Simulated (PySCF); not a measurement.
# CrCl₆ (-2): ligand-field states

Wanted: ligand-field states for CrCl₆ (-2).

Computed with PySCF 2.14.0 and routines of our own; the level stands in each step. Atoms count from 0.

## 1. The starting structure

7 atoms, charge -2, states of the metal's open shell are computed; geometry from: model geometry, bond lengths from ionic radii.

## 2. Ligand-field states: state-averaged CASSCF in water

What the job is given:

```
{"job": {"kind": "lf", "basis": {"metal": "x2c-TZVPall", "ligand": "x2c-SVPall"}, "nevpt": true, "solvent": "water"}, "charge": -2, "metal": "Cr", "open_shell": "d2"}
Cr     0.000000     0.000000     0.000000
Cl     0.000000     0.000000     2.260000
Cl     0.000000     0.000000    -2.260000
Cl     2.260000     0.000000     0.000000
Cl    -2.260000     0.000000     0.000000
Cl     0.000000     2.260000     0.000000
Cl    -0.000000    -2.260000     0.000000
```

Method: state-averaged CASSCF of the metal d shell, SC-NEVPT2 on the averaged canonical orbitals, state-interaction spin-orbit coupling.

The run is started by

```
$ OMP_NUM_THREADS=1 python lf_run.py task.json out
```

This one command runs all jobs of the session in turn.

Output:

```text
basis functions 156, electrons 128, active (2e, 5o)
stage 1: DIIS on the effective Fock matrix, level shift 0.30
cycle   1  E = -3813.1109580137  dE = -3.813e+03  max|g| = 1.153e+00
cycle   2  E = -3812.1622973230  dE =  9.487e-01  max|g| = 1.608e+00
cycle   3  E = -3813.8342222956  dE = -1.672e+00  max|g| = 9.654e-01
cycle   4  E = -3811.9622437349  dE =  1.872e+00  max|g| = 1.701e+00
cycle   5  E = -3802.8521653391  dE =  9.110e+00  max|g| = 3.150e+00
cycle   6  E = -3800.5375507668  dE =  2.315e+00  max|g| = 4.043e+00
cycle   7  E = -3804.8720483558  dE = -4.334e+00  max|g| = 3.466e+00
cycle   8  E = -3808.9894413372  dE = -4.117e+00  max|g| = 3.211e+00
cycle   9  E = -3810.2868295650  dE = -1.297e+00  max|g| = 2.992e+00
cycle  10  E = -3810.9926982794  dE = -7.059e-01  max|g| = 2.772e+00
cycle  11  E = -3811.6140910659  dE = -6.214e-01  max|g| = 2.584e+00
cycle  12  E = -3812.0265383339  dE = -4.124e-01  max|g| = 2.426e+00
cycle  13  E = -3813.6001944849  dE = -1.574e+00  max|g| = 1.378e+00
cycle  14  E = -3814.3965363787  dE = -7.963e-01  max|g| = 1.328e-01
cycle  15  E = -3814.2958087731  dE =  1.007e-01  max|g| = 4.474e-01
stage 2: quasi-Newton rotations from the point of smallest gradient
cycle  17  E = -3814.4317994959  dE = -3.526e-02  max|g| = 8.344e-02
cycle  19  E = -3814.4386854320  dE = -6.886e-03  max|g| = 3.238e-02
cycle  20  E = -3814.4411579955  dE = -2.473e-03  max|g| = 1.075e-02
cycle  21  E = -3814.4414716390  dE = -3.136e-04  max|g| = 4.109e-03
cycle  22  E = -3814.4415361156  dE = -6.448e-05  max|g| = 1.895e-03
cycle  23  E = -3814.4415405629  dE = -4.447e-06  max|g| = 6.711e-04
cycle  24  E = -3814.4415410506  dE = -4.877e-07  max|g| = 7.865e-05
cycle  25  E = -3814.4415410667  dE = -1.610e-08  max|g| = 3.117e-05
cycle  26  E = -3814.4415410679  dE = -1.166e-09  max|g| = 4.549e-06
converged average energy = -3814.4415410679

 mult deg   label        CASSCF/cm-1   NEVPT2/cm-1
   3   3   3T1g                0.0           0.0
   1   3   1T2g            14110.6       12197.7
   1   2   1Eg             14563.1       12217.7
   3   3   3T2g            16965.2       23967.4
   1   1   1A1g            30932.2       27088.6
   3   3   3T1g            28404.8       31292.5
   1   3   1T2g            30397.4       34711.3
   1   3   1T1g            33546.4       37580.9
   3   1   3A2g            38066.0       47629.3
   1   2   1Eg             50375.7       56026.7
   1   1   1A1g            66570.2       64351.6

spin-orbit levels / cm-1
      0.00  x2  3T1g 1.00
      4.21  x3  3T1g 1.00
    347.01  x3  3T1g 1.00
    514.66  x1  3T1g 1.00
  12372.18  x3  1T2g 1.00
  12398.89  x2  1Eg 1.00
  24010.10  x1  3T2g 1.00
  24081.76  x3  3T2g 1.00
  24214.62  x3  3T2g 1.00
  24216.26  x2  3T2g 1.00
  27260.59  x1  1A1g 1.00
  31276.34  x1  3T1g 1.00
  31371.72  x3  3T1g 1.00
  31567.76  x3  3T1g 1.00
  31577.93  x2  3T1g 1.00
  34898.41  x3  1T2g 1.00
  37764.33  x3  1T1g 1.00
  47816.24  x3  3A2g 1.00
  56210.84  x2  1Eg 1.00
  64537.93  x1  1A1g 1.00
```

It took 16 s on 1 thread of Arm Neoverse V1, shared host; peak memory 0.41 GiB.

Warnings kept with the result: strongly covalent, metal-shell active space is small for this complex.

From this job:

| quantity | value |
| --- | --- |
| spin-orbit constant ζ | 223 cm⁻¹ |

Powder susceptibility:

```csv
T (K),χT (cm³ K/mol),μ(eff)
2,0.078,0.79
5,0.122,0.99
10,0.144,1.07
20,0.172,1.17
30,0.198,1.26
50,0.250,1.41
75,0.314,1.58
100,0.377,1.74
150,0.499,2.00
200,0.608,2.21
250,0.701,2.37
300,0.778,2.49
```

## 3. Ligand-field states: state-averaged CASSCF (bond length × 0.92) in water

What the job is given:

```
{"job": {"kind": "lf", "basis": {"metal": "x2c-TZVPall", "ligand": "x2c-SVPall"}, "nevpt": true, "solvent": "water", "reuse": true}, "charge": -2, "metal": "Cr", "open_shell": "d2"}
Cr     0.000000     0.000000     0.000000
Cl     0.000000     0.000000     2.079200
Cl     0.000000     0.000000    -2.079200
Cl     2.079200     0.000000     0.000000
Cl    -2.079200     0.000000     0.000000
Cl     0.000000     2.079200     0.000000
Cl    -0.000000    -2.079200     0.000000
```

Method: state-averaged CASSCF of the metal d shell, SC-NEVPT2 on the averaged canonical orbitals, state-interaction spin-orbit coupling.

Output:

```text
basis functions 156, electrons 128, active (2e, 5o)
start from the orbitals of the previous structure
stage 1: DIIS on the effective Fock matrix, level shift 0.30
cycle   1  E = -3807.4623045167  dE = -3.807e+03  max|g| = 7.770e+00
cycle   2  E = -3810.6618814717  dE = -3.200e+00  max|g| = 2.051e+00
cycle   3  E = -3810.4974518332  dE =  1.644e-01  max|g| = 2.352e+00
cycle   4  E = -3813.6057868666  dE = -3.108e+00  max|g| = 8.412e-01
cycle   5  E = -3814.2621772170  dE = -6.564e-01  max|g| = 7.182e-02
cycle   6  E = -3814.2761837969  dE = -1.401e-02  max|g| = 1.203e-01
cycle   7  E = -3814.2874306079  dE = -1.125e-02  max|g| = 7.977e-02
cycle   8  E = -3814.2916615470  dE = -4.231e-03  max|g| = 1.418e-02
cycle   9  E = -3814.2917620800  dE = -1.005e-04  max|g| = 2.637e-02
cycle  10  E = -3814.2915866328  dE =  1.754e-04  max|g| = 2.997e-02
cycle  11  E = -3814.2914583904  dE =  1.282e-04  max|g| = 2.683e-02
cycle  12  E = -3814.2893444365  dE =  2.114e-03  max|g| = 4.244e-02
cycle  13  E = -3814.2621700047  dE =  2.717e-02  max|g| = 1.697e-01
cycle  14  E = -3813.9818870812  dE =  2.803e-01  max|g| = 7.245e-01
cycle  15  E = -3813.1312808352  dE =  8.506e-01  max|g| = 1.411e+00
stage 2: quasi-Newton rotations from the point of smallest gradient
cycle  17  E = -3814.2919723422  dE = -3.108e-04  max|g| = 1.740e-02
cycle  18  E = -3814.2921366638  dE = -1.643e-04  max|g| = 6.088e-03
cycle  19  E = -3814.2921767791  dE = -4.012e-05  max|g| = 1.317e-03
cycle  20  E = -3814.2921804190  dE = -3.640e-06  max|g| = 4.255e-04
cycle  21  E = -3814.2921811537  dE = -7.347e-07  max|g| = 1.837e-04
cycle  22  E = -3814.2921812132  dE = -5.955e-08  max|g| = 4.245e-05
cycle  23  E = -3814.2921812188  dE = -5.555e-09  max|g| = 2.108e-05
cycle  24  E = -3814.2921812194  dE = -6.262e-10  max|g| = 4.954e-06
converged average energy = -3814.2921812194

 mult deg   label        CASSCF/cm-1   NEVPT2/cm-1
   3   3   3T1g                0.0           0.0
   1   3   1T2g            13183.9       11283.0
   1   2   1Eg             13523.9       11363.6
   1   1   1A1g            30174.4       25338.2
   3   3   3T2g            24215.6       30604.8
   3   3   3T1g            34944.8       37613.6
   1   3   1T2g            36703.0       40751.6
   1   3   1T1g            40089.2       43588.1
   3   1   3A2g            51893.9       61292.1
   1   2   1Eg             63885.5       69965.7
   1   1   1A1g            78272.6       78376.7

spin-orbit levels / cm-1
      0.00  x1  3T1g 1.00
      0.07  x1  3T1g 1.00
      2.70  x1  3T1g 1.00
      2.76  x2  3T1g 1.00
    324.67  x1  3T1g 1.00
    324.73  x2  3T1g 1.00
    480.56  x1  3T1g 1.00
  11448.98  x2  1T2g 1.00
  11449.07  x1  1T2g 1.00
  11532.99  x1  1Eg 1.00
  11533.12  x1  1Eg 1.00
  25505.28  x1  1A1g 1.00
  30637.29  x1  3T2g 1.00
  30704.97  x3  3T2g 1.00
  30837.30  x3  3T2g 1.00
  30837.87  x2  3T2g 1.00
  37598.63  x1  3T1g 1.00
  37689.45  x2  3T1g 1.00
  37689.57  x1  3T1g 1.00
  37864.93  x2  3T1g 1.00
  37865.05  x1  3T1g 1.00
  37877.15  x1  3T1g 1.00
  37877.32  x1  3T1g 1.00
  40928.64  x1  1T2g 1.00
  40928.68  x2  1T2g 1.00
  43758.84  x1  1T1g 1.00
  43759.07  x2  1T1g 1.00
  61463.75  x3  3A2g 1.00
  70136.03  x2  1Eg 1.00
  78547.99  x1  1A1g 1.00
```

Wall time 13 s (1 thread of Arm Neoverse V1, shared host); peak memory 0.4 GiB.

Warnings kept with the result: strongly covalent, metal-shell active space is small for this complex.

Key values:

| quantity | value |
| --- | --- |
| spin-orbit constant ζ | 211 cm⁻¹ |

Powder susceptibility:

```csv
T (K),χT (cm³ K/mol),μ(eff)
2,0.119,0.98
20,0.198,1.26
100,0.405,1.80
300,0.795,2.52
```

## 4. Ligand-field states: state-averaged CASSCF (bond length × 0.95) in water

What the job is given:

```
{"job": {"kind": "lf", "basis": {"metal": "x2c-TZVPall", "ligand": "x2c-SVPall"}, "nevpt": true, "solvent": "water", "reuse": true}, "charge": -2, "metal": "Cr", "open_shell": "d2"}
Cr     0.000000     0.000000     0.000000
Cl     0.000000     0.000000     2.147000
Cl     0.000000     0.000000    -2.147000
Cl     2.147000     0.000000     0.000000
Cl    -2.147000     0.000000     0.000000
Cl     0.000000     2.147000     0.000000
Cl    -0.000000    -2.147000     0.000000
```

Method: state-averaged CASSCF of the metal d shell, SC-NEVPT2 on the averaged canonical orbitals, state-interaction spin-orbit coupling.

Output:

```text
basis functions 156, electrons 128, active (2e, 5o)
start from the orbitals of the previous structure
stage 1: DIIS on the effective Fock matrix, level shift 0.30
cycle   1  E = -3812.8388990322  dE = -3.813e+03  max|g| = 4.332e+00
cycle   2  E = -3814.3153939783  dE = -1.476e+00  max|g| = 3.521e-01
cycle   3  E = -3814.3518361801  dE = -3.644e-02  max|g| = 1.633e-01
cycle   4  E = -3814.3211667042  dE =  3.067e-02  max|g| = 2.891e-01
cycle   5  E = -3814.3301170154  dE = -8.950e-03  max|g| = 2.362e-01
cycle   6  E = -3814.3539513599  dE = -2.383e-02  max|g| = 1.222e-01
cycle   7  E = -3814.3528767427  dE =  1.075e-03  max|g| = 1.221e-01
cycle   8  E = -3814.3611311141  dE = -8.254e-03  max|g| = 9.891e-02
cycle   9  E = -3814.3665335129  dE = -5.402e-03  max|g| = 8.228e-02
cycle  10  E = -3814.3634016078  dE =  3.132e-03  max|g| = 9.086e-02
cycle  11  E = -3814.3542037154  dE =  9.198e-03  max|g| = 1.206e-01
cycle  12  E = -3814.3314729228  dE =  2.273e-02  max|g| = 1.572e-01
cycle  13  E = -3814.2634534275  dE =  6.802e-02  max|g| = 2.077e-01
cycle  14  E = -3814.0247079508  dE =  2.387e-01  max|g| = 5.392e-01
cycle  15  E = -3813.4395856917  dE =  5.851e-01  max|g| = 9.861e-01
stage 2: quasi-Newton rotations from the point of smallest gradient
cycle  18  E = -3814.3706181366  dE = -4.085e-03  max|g| = 3.334e-02
cycle  19  E = -3814.3718263050  dE = -1.208e-03  max|g| = 6.990e-03
cycle  20  E = -3814.3719128331  dE = -8.653e-05  max|g| = 3.158e-03
cycle  21  E = -3814.3719255243  dE = -1.269e-05  max|g| = 6.236e-04
cycle  22  E = -3814.3719265274  dE = -1.003e-06  max|g| = 2.535e-04
cycle  23  E = -3814.3719266634  dE = -1.360e-07  max|g| = 4.536e-05
cycle  24  E = -3814.3719266674  dE = -4.022e-09  max|g| = 1.616e-05
cycle  25  E = -3814.3719266677  dE = -2.929e-10  max|g| = 2.411e-06
converged average energy = -3814.3719266677

 mult deg   label        CASSCF/cm-1   NEVPT2/cm-1
   3   3   3T1g                0.0           0.0
   1   3   1T2g            13592.3       11670.4
   1   2   1Eg             13960.4       11735.1
   1   1   1A1g            30606.0       26130.4
   3   3   3T2g            21070.3       27640.5
   3   3   3T1g            32117.9       34836.8
   1   3   1T2g            33980.2       38097.9
   1   3   1T1g            37295.0       40963.4
   3   1   3A2g            45825.6       55286.9
   1   2   1Eg             58000.7       63972.9
   1   1   1A1g            73105.5       72480.2

spin-orbit levels / cm-1
      0.00  x2  3T1g 1.00
      3.26  x3  3T1g 1.00
    334.10  x3  3T1g 1.00
    494.90  x1  3T1g 1.00
  11840.35  x3  1T2g 1.00
  11909.48  x2  1Eg 1.00
  26300.85  x1  1A1g 1.00
  27677.03  x1  3T2g 1.00
  27746.22  x3  3T2g 1.00
  27879.21  x3  3T2g 1.00
  27880.20  x2  3T2g 1.00
  34820.27  x1  3T1g 1.00
  34914.07  x3  3T1g 1.00
  35097.86  x3  3T1g 1.00
  35109.43  x2  3T1g 1.00
  38279.33  x3  1T2g 1.00
  41139.48  x3  1T1g 1.00
  55464.70  x3  3A2g 1.00
  64148.96  x2  1Eg 1.00
  72657.65  x1  1A1g 1.00
```

Run time: 14 s. Hardware: 1 thread of Arm Neoverse V1, shared host; peak memory 0.43 GiB.

Warnings kept with the result: strongly covalent, metal-shell active space is small for this complex.

From this job:

```csv
quantity,value
spin-orbit constant ζ,216 cm⁻¹
```

Powder susceptibility:

```csv
T (K),χT (cm³ K/mol),μ(eff)
2,0.102,0.90
20,0.187,1.22
100,0.393,1.77
300,0.787,2.51
```

## 5. Ligand-field states: state-averaged CASSCF (bond length × 0.98) in water

What the job is given:

```
{"job": {"kind": "lf", "basis": {"metal": "x2c-TZVPall", "ligand": "x2c-SVPall"}, "nevpt": true, "solvent": "water", "reuse": true}, "charge": -2, "metal": "Cr", "open_shell": "d2"}
Cr     0.000000     0.000000     0.000000
Cl     0.000000     0.000000     2.214800
Cl     0.000000     0.000000    -2.214800
Cl     2.214800     0.000000     0.000000
Cl    -2.214800     0.000000     0.000000
Cl     0.000000     2.214800     0.000000
Cl    -0.000000    -2.214800     0.000000
```

With the program's defaults for keys left out, this is: state-averaged CASSCF of the metal d shell, SC-NEVPT2 on the averaged canonical orbitals, state-interaction spin-orbit coupling.

Output:

```text
basis functions 156, electrons 128, active (2e, 5o)
start from the orbitals of the previous structure
stage 1: DIIS on the effective Fock matrix, level shift 0.30
cycle   1  E = -3813.3502684381  dE = -3.813e+03  max|g| = 3.576e+00
cycle   2  E = -3814.3788569055  dE = -1.029e+00  max|g| = 2.962e-01
cycle   3  E = -3814.3604367178  dE =  1.842e-02  max|g| = 3.281e-01
cycle   4  E = -3814.4169525273  dE = -5.652e-02  max|g| = 7.136e-02
cycle   5  E = -3814.4056751694  dE =  1.128e-02  max|g| = 1.491e-01
cycle   6  E = -3814.4125681491  dE = -6.893e-03  max|g| = 1.010e-01
cycle   7  E = -3814.4141345177  dE = -1.566e-03  max|g| = 8.880e-02
cycle   8  E = -3814.4187690563  dE = -4.635e-03  max|g| = 5.257e-02
cycle   9  E = -3814.4148649757  dE =  3.904e-03  max|g| = 5.310e-02
cycle  10  E = -3814.2936404969  dE =  1.212e-01  max|g| = 3.935e-01
cycle  11  E = -3813.4253993499  dE =  8.682e-01  max|g| = 1.403e+00
cycle  12  E = -3812.1949341692  dE =  1.230e+00  max|g| = 1.725e+00
cycle  13  E = -3810.5061317749  dE =  1.689e+00  max|g| = 2.733e+00
cycle  14  E = -3809.4223672887  dE =  1.084e+00  max|g| = 2.256e+00
cycle  15  E = -3809.0014934877  dE =  4.209e-01  max|g| = 2.483e+00
stage 2: quasi-Newton rotations from the point of smallest gradient
cycle  18  E = -3814.4207566588  dE = -1.988e-03  max|g| = 2.560e-02
cycle  19  E = -3814.4215258766  dE = -7.692e-04  max|g| = 5.556e-03
cycle  20  E = -3814.4215908451  dE = -6.497e-05  max|g| = 2.989e-03
cycle  21  E = -3814.4216033446  dE = -1.250e-05  max|g| = 6.258e-04
cycle  22  E = -3814.4216042820  dE = -9.374e-07  max|g| = 2.424e-04
cycle  23  E = -3814.4216043838  dE = -1.017e-07  max|g| = 5.035e-05
cycle  24  E = -3814.4216043874  dE = -3.597e-09  max|g| = 1.394e-05
cycle  25  E = -3814.4216043876  dE = -2.210e-10  max|g| = 2.415e-06
converged average energy = -3814.4216043876

 mult deg   label        CASSCF/cm-1   NEVPT2/cm-1
   3   3   3T1g                0.0           0.0
   1   3   1T2g            13925.6       12003.5
   1   2   1Eg             14339.2       12046.0
   3   3   3T2g            18456.5       25260.0
   1   1   1A1g            30851.2       26755.9
   3   3   3T1g            29759.0       32554.2
   1   3   1T2g            31704.3       35923.9
   1   3   1T1g            34926.6       38793.3
   3   1   3A2g            40853.5       50368.8
   1   2   1Eg             53132.7       58930.8
   1   1   1A1g            68908.8       67380.5

spin-orbit levels / cm-1
      0.00  x2  3T1g 1.00
      3.84  x3  3T1g 1.00
    342.27  x3  3T1g 1.00
    507.40  x1  3T1g 1.00
  12176.43  x3  1T2g 1.00
  12224.67  x1  1Eg 1.00
  12224.69  x1  1Eg 1.00
  25300.35  x1  3T2g 1.00
  25371.03  x3  3T2g 1.00
  25504.11  x3  3T2g 1.00
  25505.50  x2  3T2g 1.00
  26928.06  x1  1A1g 1.00
  32537.18  x1  3T1g 1.00
  32632.66  x3  3T1g 1.00
  32824.08  x3  3T1g 1.00
  32834.83  x1  3T1g 1.00
  32834.84  x1  3T1g 1.00
  36108.99  x3  1T2g 1.00
  38974.04  x2  1T1g 1.00
  38974.06  x1  1T1g 1.00
  50552.31  x3  3A2g 1.00
  59111.90  x2  1Eg 1.00
  67563.50  x1  1A1g 1.00
```

Wall time 14 s (1 thread of Arm Neoverse V1, shared host); peak memory 0.42 GiB.

Warnings kept with the result: strongly covalent, metal-shell active space is small for this complex.

In short:

| quantity | value |
| --- | --- |
| spin-orbit constant ζ | 220 cm⁻¹ |

Powder susceptibility:

```csv
T (K),χT (cm³ K/mol),μ(eff)
2,0.087,0.83
20,0.178,1.19
100,0.383,1.75
300,0.781,2.50
```

## 6. Ligand-field states: state-averaged CASSCF (bond length × 1.02) in water

What the job is given:

```
{"job": {"kind": "lf", "basis": {"metal": "x2c-TZVPall", "ligand": "x2c-SVPall"}, "nevpt": true, "solvent": "water", "reuse": true}, "charge": -2, "metal": "Cr", "open_shell": "d2"}
Cr     0.000000     0.000000     0.000000
Cl     0.000000     0.000000     2.305200
Cl     0.000000     0.000000    -2.305200
Cl     2.305200     0.000000     0.000000
Cl    -2.305200     0.000000     0.000000
Cl     0.000000     2.305200     0.000000
Cl    -0.000000    -2.305200     0.000000
```

Level: state-averaged CASSCF of the metal d shell, SC-NEVPT2 on the averaged canonical orbitals, state-interaction spin-orbit coupling.

Output:

```text
basis functions 156, electrons 128, active (2e, 5o)
start from the orbitals of the previous structure
stage 1: DIIS on the effective Fock matrix, level shift 0.30
cycle   1  E = -3813.2185137507  dE = -3.813e+03  max|g| = 3.680e+00
cycle   2  E = -3814.3972781737  dE = -1.179e+00  max|g| = 3.067e-01
cycle   3  E = -3814.0542463571  dE =  3.430e-01  max|g| = 8.938e-01
cycle   4  E = -3813.4324957969  dE =  6.218e-01  max|g| = 1.585e+00
cycle   5  E = -3812.5812729266  dE =  8.512e-01  max|g| = 2.188e+00
cycle   6  E = -3810.8473304788  dE =  1.734e+00  max|g| = 2.365e+00
cycle   7  E = -3809.2838379212  dE =  1.563e+00  max|g| = 2.608e+00
cycle   8  E = -3809.1857622461  dE =  9.808e-02  max|g| = 2.374e+00
cycle   9  E = -3809.3991646157  dE = -2.134e-01  max|g| = 2.297e+00
cycle  10  E = -3810.6771195246  dE = -1.278e+00  max|g| = 2.087e+00
cycle  11  E = -3811.6151456339  dE = -9.380e-01  max|g| = 2.042e+00
cycle  12  E = -3811.7151044110  dE = -9.996e-02  max|g| = 2.178e+00
cycle  13  E = -3812.4059162088  dE = -6.908e-01  max|g| = 1.926e+00
cycle  14  E = -3812.7795713745  dE = -3.737e-01  max|g| = 1.725e+00
cycle  15  E = -3812.7630934200  dE =  1.648e-02  max|g| = 1.780e+00
stage 2: quasi-Newton rotations from the point of smallest gradient
cycle  17  E = -3814.4397804663  dE = -4.250e-02  max|g| = 1.500e-01
cycle  18  E = -3814.4429281196  dE = -3.148e-03  max|g| = 1.171e-01
cycle  19  E = -3814.4526871663  dE = -9.759e-03  max|g| = 7.611e-03
cycle  20  E = -3814.4527442231  dE = -5.706e-05  max|g| = 1.236e-03
cycle  21  E = -3814.4527476030  dE = -3.380e-06  max|g| = 3.937e-04
cycle  22  E = -3814.4527478262  dE = -2.232e-07  max|g| = 9.696e-05
cycle  23  E = -3814.4527478399  dE = -1.365e-08  max|g| = 3.055e-05
cycle  24  E = -3814.4527478418  dE = -1.940e-09  max|g| = 8.669e-06
converged average energy = -3814.4527478418

 mult deg   label        CASSCF/cm-1   NEVPT2/cm-1
   3   3   3T1g                0.0           0.0
   1   2   1Eg             14766.2       12363.4
   1   3   1T2g            14268.2       12374.5
   3   3   3T2g            15644.6       22883.6
   1   1   1A1g            30961.5       27358.9
   3   3   3T1g            27196.1       30196.6
   1   3   1T2g            29231.6       33663.2
   1   3   1T1g            32298.2       36526.2
   3   1   3A2g            35645.5       45265.7
   1   2   1Eg             47956.8       53436.4
   1   1   1A1g            64542.1       61556.8

spin-orbit levels / cm-1
      0.00  x2  3T1g 1.00
      4.58  x3  3T1g 1.00
    351.19  x3  3T1g 1.00
    521.05  x1  3T1g 1.00
  12546.81  x2  1Eg 1.00
  12550.13  x3  1T2g 1.00
  22928.45  x1  3T2g 1.00
  23001.08  x3  3T2g 1.00
  23133.52  x3  3T2g 1.00
  23135.39  x2  3T2g 1.00
  27528.51  x1  1A1g 0.99
  30183.28  x1  3T1g 0.99
  30276.42  x3  3T1g 1.00
  30476.75  x3  3T1g 1.00
  30486.25  x2  3T1g 1.00
  33851.87  x3  1T2g 1.00
  36712.10  x3  1T1g 1.00
  45455.68  x3  3A2g 1.00
  53623.18  x2  1Eg 1.00
  61746.25  x1  1A1g 1.00
```

Wall time 13 s (1 thread of Arm Neoverse V1, shared host); peak memory 0.43 GiB.

Warnings kept with the result: strongly covalent, metal-shell active space is small for this complex.

Key values:

```
             quantity     value
spin-orbit constant ζ  224 cm⁻¹
```

Powder susceptibility:

```
T (K)  χT (cm³ K/mol)  μ(eff)
    2           0.071    0.75
   20           0.167    1.16
  100           0.372    1.72
  300           0.775    2.49
```

(Part 1 of 2 ends here.)
